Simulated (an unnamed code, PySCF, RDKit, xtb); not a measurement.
**C4H10BFO: which of the isomers drawn lies lowest?**

A sample of isomers of C4H10BFO is drawn. Aim: find which of them has the lowest free energy at 298.15 K, then its properties. The sample is small against all isomers, and the most stable one of this formula need not be in it.

Plan: many cheap relaxations first (GFN2-xTB), then density-functional screening, relaxation at PBE-D3(BJ)/def2-SVP, vibrations (at GFN2-xTB) and a final energy. The numbers are computed, not measured.

## Step 1: Drawing up candidates

Isomers were taken from a list of plausible structures; this is a sample, not all of them. That gives 14 candidates.

| label | SMILES | spin |
| --- | --- | --- |
| c004 | C=CC[O+](C)[BH2-]F | singlet |
| c103 | COB(F)C(C)C | singlet |
| c252 | C[C@@H]1[BH2-][O+](CF)C1 | singlet |
| c330 | C[O+]1[BH2-][C@H](CF)C1 | singlet |
| c334 | COCCCBF | singlet |
| c362 | C=C[B@H-](F)[O+](C)C | singlet |
| c495 | BOC[C@H](F)CC | singlet |
| c554 | CC(C)(C)B(O)F | singlet |
| c562 | BO[C@H](CC)CF | singlet |
| c576 | C=C[BH2-][O+](C)CF | singlet |
| c600 | BO[C@H](C)CCF | singlet |
| c722 | [BH3-][O+](CF)CC=C | singlet |
| c868 | BO[C@](C)(F)CC | singlet |
| c931 | C[O+]1[BH2-]CC[C@@H]1F | singlet |

Candidates are built by distance geometry, with a force field where one applies, in up to four conformers (letters a to d).

## Step 2: Search with GFN2-xTB

All 50 starts are relaxed the same way. One of them, c554a (taken from a list of plausible isomers, embedded by distance geometry and UFF), in full:

File start.xyz:

```xyz
17
c554a
C      0.874796     0.576593    -0.558782
C     -0.435602    -0.027072     0.076997
C     -1.498487     1.013315    -0.060233
C     -0.140837    -0.320752     1.566565
B     -0.788648    -1.380749    -0.703456
F     -0.951223    -2.594091    -0.022254
O     -1.115557    -1.319227    -2.151272
H      1.681677    -0.186993    -0.481842
H      1.235906     1.469991    -0.063229
H      0.715983     0.781156    -1.652984
H     -2.487120     0.655306     0.369166
H     -1.235361     1.976670     0.436006
H     -1.686600     1.337944    -1.165681
H      0.631644    -1.068810     1.679227
H     -1.060949    -0.703418     2.015750
H      0.110763     0.605778     2.077348
H     -0.239285    -1.499705    -2.607710
```

On the command line:

```
$ xtb start.xyz --gfn 2 --opt
```

What it wrote, cut to the lines that bear on the results:

```text
* xtb version 6.7.1
[...]
          :  # basis functions                  38          :
[...]
          :  # electrons                        42          :
[...]
          :  Hamiltonian                  GFN2-xTB          :
[...]
          :  net charge                          0          :
          :  unpaired electrons                  0          :
[...]
   *** convergence criteria satisfied after 11 iterations ***
[...]
   *** GEOMETRY OPTIMIZATION CONVERGED AFTER 19 ITERATIONS ***
[...]
   *** convergence criteria satisfied after 3 iterations ***
[...]
         ::                     SUMMARY                     ::
         :::::::::::::::::::::::::::::::::::::::::::::::::::::
         :: total energy             -23.794053540233 Eh    ::
         :: gradient norm              0.000983857404 Eh/a0 ::
         :: HOMO-LUMO gap              5.854536837107 eV    ::
         ::.................................................::
         :: SCC energy               -24.044006197180 Eh    ::
         :: -> isotropic ES            0.066544260320 Eh    ::
         :: -> anisotropic ES          0.004388070504 Eh    ::
         :: -> anisotropic XC          0.004613559021 Eh    ::
         :: -> dispersion             -0.010093875105 Eh    ::
         :: repulsion energy           0.249952656946 Eh    ::
         :: add. restraining           0.000000000000 Eh    ::
         :: total charge               0.000000000000 e     ::
         :::::::::::::::::::::::::::::::::::::::::::::::::::::
[...]
        21        2.0000           -0.4023160             -10.9476 (HOMO)
        22                         -0.1871657              -5.0930 (LUMO)
[...]
          | TOTAL ENERGY              -23.794053540233 Eh   |
          | GRADIENT NORM               0.000983857404 Eh/α |
          | HOMO-LUMO GAP               5.854536837107 eV   |
           -------------------------------------------------
[...]
```

## Step 3: The minima found

50 of the 50 relaxations converged; 3 ended on a minimum already found. 47 distinct structures remain, the lowest 22 here:

| label | start | SMILES after | spin | energy (kcal/mol) | note |
| --- | --- | --- | --- | --- | --- |
| c554a | drawn | CC(C)(C)B(O)F | singlet | 0.0 |  |
| c554b | drawn | CC(C)(C)B(O)F | singlet | 2.3 |  |
| c103b | drawn | COB(F)C(C)C | singlet | 6.4 |  |
| c103a | drawn | COB(F)C(C)C | singlet | 8.8 |  |
| c868b | drawn | BO[C@](C)(F)CC | singlet | 23.2 |  |
| c868c | drawn | BO[C@](C)(F)CC | singlet | 23.3 |  |
| c868d | drawn | BO[C@](C)(F)CC | singlet | 23.5 |  |
| c868a | drawn | BO[C@](C)(F)CC | singlet | 24.8 |  |
| c334d | drawn | C[O+]1CCC[B@H-]1F | singlet | 29.1 | bonds changed |
| c600d | drawn | BO[C@H](C)CCF | singlet | 31.1 |  |
| c600a | drawn | BO[C@H](C)CCF | singlet | 31.2 |  |
| c562b | drawn | BO[C@H](CC)CF | singlet | 31.3 |  |
| c495a | drawn | BOC[C@H](F)CC | singlet | 31.6 |  |
| c600b | drawn | BO[C@H](C)CCF | singlet | 31.8 |  |
| c600c | drawn | BO[C@H](C)CCF | singlet | 31.9 |  |
| c562c | drawn | BO[C@H](CC)CF | singlet | 32.1 |  |
| c562d | drawn | BO[C@H](CC)CF | singlet | 32.4 |  |
| c495d | drawn | BOC[C@H](F)CC | singlet | 32.5 |  |
| c495c | drawn | BOC[C@H](F)CC | singlet | 32.5 |  |
| c562a | drawn | BO[C@H](CC)CF | singlet | 33.1 |  |
| c495b | drawn | BOC[C@H](F)CC | singlet | 33.2 |  |
| c334a | drawn | COCCCBF | singlet | 40.1 |  |

## Step 4: Second filter: single points

A choice of the minima (the low ones first, few conformers of a pattern, up to a cap) and the lowest that fell apart get a single point at r2SCAN-D4/def2-SVP on the tight-binding geometry, and one at HF/STO-3G for comparison. The lowest singlets are also tried as triplets at the same geometry (label ending in t). Within 30 kcal/mol but not screened, among others: c868d, c868a. The first, c554a:

File input.yaml:

```yaml
crystal:
  periodic: [false, false, false]
  atoms:
    - {symbol: C, position_ang: [0.954585, 0.642131, -0.470016]}
    - {symbol: C, position_ang: [-0.349825, 0.010684, 0.047357]}
    - {symbol: C, position_ang: [-1.479682, 1.040744, -0.110857]}
    - {symbol: C, position_ang: [-0.183253, -0.318878, 1.536837]}
    - {symbol: B, position_ang: [-0.682220, -1.302528, -0.816242]}
    - {symbol: F, position_ang: [-0.696451, -2.518351, -0.241072]}
    - {symbol: O, position_ang: [-0.943261, -1.240113, -2.118580]}
    - {symbol: H, position_ang: [1.786936, -0.048736, -0.355813]}
    - {symbol: H, position_ang: [1.178449, 1.548235, 0.089796]}
    - {symbol: H, position_ang: [0.859256, 0.895567, -1.522491]}
    - {symbol: H, position_ang: [-2.415488, 0.645580, 0.277547]}
    - {symbol: H, position_ang: [-1.236347, 1.950528, 0.434531]}
    - {symbol: H, position_ang: [-1.620531, 1.288341, -1.159584]}
    - {symbol: H, position_ang: [0.617977, -1.039339, 1.681157]}
    - {symbol: H, position_ang: [-1.098762, -0.747945, 1.936865]}
    - {symbol: H, position_ang: [0.052867, 0.582207, 2.099125]}
    - {symbol: H, position_ang: [-1.133151, -2.072192, -2.554942]}
basis:
  gaussian:
    orbitals: def2-SVP
hamiltonian:
  xc: {name: r2SCAN}
  dispersion: d4
scf:
  lower_state_search: off
```

On the command line:

```
$ dft run input.yaml --threads 4 --pin off --max-ram 7830MiB --events-out events.jsonl --progress --plain --runs-dir runs
```

What it wrote, cut to the lines that bear on the results:

```text
Warning: RAYON_NUM_THREADS=4 ignored (pool sized by the plan → 4); use --threads N
Functional definition: r2SCAN
  name "r2SCAN"
[...]
1657 factors; their error is unknown
[...]
mean field -9742.36006064 eV, -358.0251286197 hartree, gradient 9.8e-6 eV, S^2 0.000000; 0 other end points of the search recorded, 0 dependent functions left out
reference -9742.36007181 eV, -358.0251290301 hartree; 28, 28 occupied and 120, 120 virtual orbitals, 1657 factors
Total energy: -9742.45798491 eV, -358.0287272702 hartree
Checks for a lower state left out: stability, starts, cluster_reference, orbital_swaps, neighbouring_geometries, increment
```

Wall time 1.9 s (4 threads of Arm Neoverse V1, shared host); peak memory 0.2 GiB.

Relative energies in kcal/mol, each column from its lowest structure that stays in one piece:

| label | SMILES | spin | GFN2-xTB | HF/STO-3G | r2SCAN-D4/def2-SVP |
| --- | --- | --- | --- | --- | --- |
| c554a | CC(C)(C)B(O)F | singlet | 0.0 | 0.7 | 0.0 |
| c554b | CC(C)(C)B(O)F | singlet | 2.3 | 1.2 | 0.3 |
| c103b | COB(F)C(C)C | singlet | 6.4 | 0.0 | 12.1 |
| c103a | COB(F)C(C)C | singlet | 8.8 | 1.9 | 13.5 |
| c334d | C[O+]1CCC[B@H-]1F | singlet | 29.1 | 26.5 | 53.0 |
| c868c | BO[C@](C)(F)CC | singlet | 23.3 | 43.0 | 59.1 |
| c868b | BO[C@](C)(F)CC | singlet | 23.2 | 43.0 | 59.2 |
| c554at | CC(C)(C)B(O)F | triplet | – | – | 162.4 |
| c103bt | COB(F)C(C)C | triplet | – | – | 175.2 |

Measured from c554a, GFN2-xTB misplaces c868b by 36 kcal/mol against r2SCAN-D4/def2-SVP, so minima dropped on its energies alone could hide the lowest isomer.

## Step 5: Third filter: density-functional geometries

3 candidates are relaxed at PBE-D3(BJ)/def2-SVP (chosen among the lowest in one piece, one conformer a pattern). The first, c554a:

Changes to input.yaml since step 4:

```diff
@@ -24,5 +24,7 @@
 hamiltonian:
-  xc: {name: r2SCAN}
-  dispersion: d4
+  xc: {name: PBE}
+  dispersion: d3bj
 scf:
-  lower_state_search: off
+  lower_state_search: "off"
+relax:
+  f_tol: 0.006
```

On the command line:

```
$ dft run input.yaml --threads 4 --pin off --max-ram 7830MiB --events-out events.jsonl --progress --plain --runs-dir runs
```

What it wrote, cut to the lines that bear on the results:

```text
Warning: RAYON_NUM_THREADS=4 ignored (pool sized by the plan → 4); use --threads N
[...]
Functional definition: PBE
  name "PBE"
[...]
1657 factors; their error is unknown
[...]
mean field -9735.59833490 eV, -357.7766397820 hartree, gradient 5.0e-6 eV, S^2 0.000000; 0 other end points of the search recorded, 0 dependent functions left out
[...]
reference -9735.59837044 eV, -357.7766410882 hartree; 28, 28 occupied and 120, 120 virtual orbitals, 1657 factors
[...]
Atom 13 at     0.494786    -1.125009     1.689448 Å, force     0.000113    -0.000198     0.000076 eV/Å
Atom 14 at    -1.262361    -0.792531     1.827209 Å, force    -0.000008    -0.000082     0.000113 eV/Å
Atom 15 at    -0.078738     0.513733     2.138399 Å, force    -0.000017    -0.000058     0.000032 eV/Å
Atom 16 at    -1.632610    -2.253800    -2.147945 Å, force    -0.002299     0.000870    -0.000597 eV/Å
Dipole moment:    -0.071862    -0.112997    -0.111813 e Å
Checks for a lower state left out: stability, starts, cluster_reference, orbital_swaps, neighbouring_geometries, increment
```

Run time: 47 s. Hardware: 4 threads of Arm Neoverse V1, shared host; peak memory 0.2 GiB.

Energy change by step (eV): 0.0000, -0.1188, -0.1350, -0.1367, -0.1380, -0.1389, -0.1385, -0.1394, -0.1400, -0.1407, -0.1425, -0.1433, -0.1388, -0.1452, -0.1464, -0.1469, -0.1478, -0.1489, -0.1505, -0.1515, -0.1519, -0.1525, -0.1528, -0.1532, -0.1534, -0.1536, -0.1537, -0.1538, -0.1538, -0.1537.

After the run. Bond lengths: C1–C2 1.546 Å, C2–C3 1.537 Å, C2–C4 1.546 Å, C2–B5 1.585 Å, B5–F6 1.356 Å, B5–O7 1.361 Å, C1–H8 1.109 Å, C1–H9 1.112 Å, C1–H10 1.110 Å, C3–H11 1.109 Å, C3–H12 1.112 Å, C3–H13 1.109 Å, C4–H14 1.109 Å, C4–H15 1.110 Å, C4–H16 1.112 Å, O7–H17 0.976 Å. Some angles: C1–C2–C3 110.0°, C1–C2–C4 109.2°, C1–C2–B5 108.0°, C3–C2–C4 110.0°, C3–C2–B5 111.5°, C4–C2–B5 108.0°, C2–B5–F6 119.7°, C2–B5–O7 122.4°, F6–B5–O7 118.0°, C2–C1–H8 111.7°.

## Step 6: The relaxed candidates

| label | spin | r2SCAN-D4/def2-SVP (kcal/mol) | PBE-D3(BJ)/def2-SVP, relaxed (kcal/mol) | time |
| --- | --- | --- | --- | --- |
| c554a | singlet | 0.0 | 0.0 | 47 s |
| c103b | singlet | 12.1 | 11.4 | 62 s |
| c334d | singlet | 53.0 | 51.4 | 17 s |

c554a: Bond lengths: C1–C2 1.546 Å, C2–C3 1.537 Å, C2–C4 1.546 Å, C2–B5 1.585 Å, B5–F6 1.356 Å, B5–O7 1.361 Å, C1–H8 1.109 Å, C1–H9 1.112 Å, C1–H10 1.110 Å, C3–H11 1.109 Å, C3–H12 1.112 Å, C3–H13 1.109 Å, C4–H14 1.109 Å, C4–H15 1.110 Å, C4–H16 1.112 Å, O7–H17 0.976 Å. Some angles: C1–C2–C3 110.0°, C1–C2–C4 109.2°, C1–C2–B5 108.0°, C3–C2–C4 110.0°, C3–C2–B5 111.5°, C4–C2–B5 108.0°, C2–B5–F6 119.7°, C2–B5–O7 122.4°, F6–B5–O7 118.0°, C2–C1–H8 111.7°.

c103b: Bond lengths: C2–C3 1.534 Å, C2–C4 1.542 Å, C2–B5 1.581 Å, B5–F6 1.355 Å, C1–O7 1.422 Å, B5–O7 1.358 Å, C1–H8 1.109 Å, C1–H9 1.109 Å, C1–H10 1.109 Å, C2–H11 1.118 Å, C3–H12 1.108 Å, C3–H13 1.110 Å, C3–H14 1.110 Å, C4–H15 1.110 Å, C4–H16 1.111 Å, C4–H17 1.108 Å. Some angles: C3–C2–C4 112.2°, C3–C2–B5 113.5°, C4–C2–B5 110.7°, C2–B5–F6 119.5°, C2–B5–O7 121.3°, F6–B5–O7 119.2°, C1–O7–B5 123.4°, C2–C3–H12 111.8°, C2–C3–H13 111.0°, C2–C3–H14 111.5°.

c334d: Some bond lengths: C2–C3 1.520 Å, C3–C4 1.540 Å, C4–B5 1.615 Å, B5–F6 1.387 Å, C1–O7 1.429 Å, C2–O7 1.449 Å, B5–O7 1.772 Å, C1–H8 1.110 Å, C1–H9 1.109 Å, C1–H10 1.105 Å, C2–H11 1.111 Å, C2–H12 1.115 Å, C3–H13 1.110 Å, C3–H14 1.111 Å, C4–H15 1.108 Å, C4–H16 1.112 Å. Some angles: C2–C3–C4 105.8°, C3–C2–O7 103.3°, C3–C4–B5 107.6°, C4–B5–F6 115.9°, C4–B5–O7 96.5°, F6–B5–O7 102.7°, C1–O7–C2 116.4°, C1–O7–B5 117.7°, C2–O7–B5 108.0°, C2–C3–H13 110.2°.

## Step 7: Harmonic analysis of the finalists

The lowest few in one piece go on as finalists. In this search the thermal terms come from GFN2-xTB at its own nearest minimum. The first, c554a:

File start.xyz:

```xyz
17
c554a
C      1.041691     0.639761    -0.391730
C     -0.329864     0.048458     0.007031
C     -1.438162     1.089457    -0.220353
C     -0.291822    -0.367975     1.495256
B     -0.570623    -1.255701    -0.860395
F      0.310064    -2.284025    -0.784497
O     -1.640259    -1.390817    -1.691727
H      1.862035    -0.091833    -0.245512
H      1.272068     1.534351     0.227223
H      1.056600     0.960217    -1.454509
H     -2.435446     0.690138     0.054143
H     -1.255313     1.997728     0.393898
H     -1.490945     1.403782    -1.282322
H      0.494786    -1.125009     1.689448
H     -1.262361    -0.792531     1.827209
H     -0.078738     0.513733     2.138399
H     -1.632610    -2.253800    -2.147945
```

On the command line:

```
$ xtb start.xyz --gfn 2 --ohess tight
```

What it wrote, cut to the lines that bear on the results:

```text
[...]
         ::                     SUMMARY                     ::
         :::::::::::::::::::::::::::::::::::::::::::::::::::::
         :: total energy             -23.794467637781 Eh    ::
         :: gradient norm              0.000184285509 Eh/a0 ::
         :: HOMO-LUMO gap              5.868441165565 eV    ::
         ::.................................................::
         :: SCC energy               -24.044529356545 Eh    ::
         :: -> isotropic ES            0.066615355890 Eh    ::
         :: -> anisotropic ES          0.004458949446 Eh    ::
         :: -> anisotropic XC          0.004609948228 Eh    ::
         :: -> dispersion             -0.010088436753 Eh    ::
         :: repulsion energy           0.250061718764 Eh    ::
         :: add. restraining           0.000000000000 Eh    ::
         :: total charge              -0.000000000000 e     ::
         :::::::::::::::::::::::::::::::::::::::::::::::::::::
[...]
          | TOTAL ENERGY              -23.794467637782 Eh   |
          | TOTAL ENTHALPY            -23.643423585850 Eh   |
          | TOTAL FREE ENERGY         -23.686456338115 Eh   |
          | GRADIENT NORM               0.000184277947 Eh/α |
[...]
```

## Step 8: Thermal terms of the finalists

As xtb prints them, at 298.15 K, with its own treatment of low modes:

| label | SMILES | spin | lowest mode (cm⁻¹) | zero-point (kcal/mol) | G − E (kcal/mol) |
| --- | --- | --- | --- | --- | --- |
| c554a | CC(C)(C)B(O)F | singlet | 20 | 88.5 | 67.8 |
| c103b | COB(F)C(C)C | singlet | 21 | 88.2 | 66.8 |
| c334d | C[O+]1CCC[B@H-]1F | singlet | 59 | 88.4 | 68.6 |

## Step 9: The final energy

Single points at CCSD(T)/def2-SVP + MP2/def2-TZVPP - MP2/def2-SVP on the refined geometries decide the order.

c554a, CCSD(T)/def2-SVP:

File input.yaml:

```yaml
basis:
  gaussian: {orbitals: def2-SVP}
crystal:
  periodic: [false, false, false]
  atoms:
    - {symbol: C, position_ang: [1.041691, 0.639761, -0.391730]}
    - {symbol: C, position_ang: [-0.329864, 0.048458, 0.007031]}
    - {symbol: C, position_ang: [-1.438162, 1.089457, -0.220353]}
    - {symbol: C, position_ang: [-0.291822, -0.367975, 1.495256]}
    - {symbol: B, position_ang: [-0.570623, -1.255701, -0.860395]}
    - {symbol: F, position_ang: [0.310064, -2.284025, -0.784497]}
    - {symbol: O, position_ang: [-1.640259, -1.390817, -1.691727]}
    - {symbol: H, position_ang: [1.862035, -0.091833, -0.245512]}
    - {symbol: H, position_ang: [1.272068, 1.534351, 0.227223]}
    - {symbol: H, position_ang: [1.056600, 0.960217, -1.454509]}
    - {symbol: H, position_ang: [-2.435446, 0.690138, 0.054143]}
    - {symbol: H, position_ang: [-1.255313, 1.997728, 0.393898]}
    - {symbol: H, position_ang: [-1.490945, 1.403782, -1.282322]}
    - {symbol: H, position_ang: [0.494786, -1.125009, 1.689448]}
    - {symbol: H, position_ang: [-1.262361, -0.792531, 1.827209]}
    - {symbol: H, position_ang: [-0.078738, 0.513733, 2.138399]}
    - {symbol: H, position_ang: [-1.632610, -2.253800, -2.147945]}
correlation: {method: ccsd_t, frozen_orbitals: {B: 1, H: 0, F: 1, C: 1, O: 1}}
```

On the command line:

```
$ dft run input.yaml --threads 4 --pin off --max-ram 7830MiB --events-out events.jsonl --progress --plain --runs-dir runs
```

What it wrote, cut to the lines that bear on the results:

```text
Warning: RAYON_NUM_THREADS=4 ignored (pool sized by the plan → 4); use --threads N
Functional definition: HF
  name "HF"
[...]
1505 factors; integrals over basis functions are off by at most 1.3e-3 eV
[...]
mean field -9691.20622618 eV, -356.1452598766 hartree, gradient 1.3e-6 eV, S^2 0.000000; 0 other end points of the search recorded, 0 dependent functions left out
7 core orbitals not correlated: weight in the atoms' cores, before any rotation towards them, 1.000 or more for the frozen orbitals, at most 0.000 for the correlated occupied ones
reference -9691.20622618 eV, -356.1452598766 hartree; 21, 21 occupied and 120, 120 virtual orbitals, 1505 factors
second order -28.14828672 eV of doubles, -0.00000000 eV of singles
cycle   1  -29.10240762 eV  change   -9.5e-1 eV  update   1.1e-1
[...]
cycle   9  -29.92837910 eV  change   -3.3e-6 eV  update   1.4e-5
perturbative correction -0.80803417 eV, -0.0296947079 hartree
Total energy: -9721.94263945 eV, -357.2748022303 hartree
```

It took 39 s on 4 threads of Arm Neoverse V1, shared host; peak memory 1.5 GiB.

## Step 10: c554a at MP2/def2-TZVPP

Changes to input.yaml since step 9:

```diff
@@ -1,3 +1 @@
-basis:
-  gaussian: {orbitals: def2-SVP}
 crystal:
@@ -22,2 +20,5 @@
     - {symbol: H, position_ang: [-1.632610, -2.253800, -2.147945]}
-correlation: {method: ccsd_t, frozen_orbitals: {B: 1, H: 0, F: 1, C: 1, O: 1}}
+basis:
+  gaussian: {orbitals: def2-TZVPP}
+magnetization: {spin_polarized: false, initial_magnetization: 0}
+correlation: {method: mp2, frozen_orbitals: {B: 1, H: 0, F: 1, C: 1, O: 1}}
```

On the command line:

```
$ dft run input.yaml --threads 4 --pin off --max-ram 7830MiB --events-out events.jsonl --progress --plain --runs-dir runs
```

What it wrote, cut to the lines that bear on the results:

```text
Warning: RAYON_NUM_THREADS=4 ignored (pool sized by the plan → 4); use --threads N
Functional definition: HF
  name "HF"
[...]
2132 factors; integrals over basis functions are off by at most 1.2e-3 eV
[...]
mean field -9702.41643209 eV, -356.5572273454 hartree, gradient 1.6e-6 eV, S^2 0.000000; 0 other end points of the search recorded, 0 dependent functions left out
7 core orbitals not correlated: weight in the atoms' cores, before any rotation towards them, 1.000 or more for the frozen orbitals, at most 0.000 for the correlated occupied ones
reference -9702.41643209 eV, -356.5572273454 hartree; 21, 21 occupied and 329, 329 virtual orbitals, 2132 factors
second order -35.18002562 eV of doubles, -0.00000000 eV of singles
Total energy: -9737.59645771 eV, -357.8500694410 hartree
```

Wall time 9.6 s (4 threads of Arm Neoverse V1, shared host); peak memory 1.4 GiB.

(Continued in part 2 of 2.)
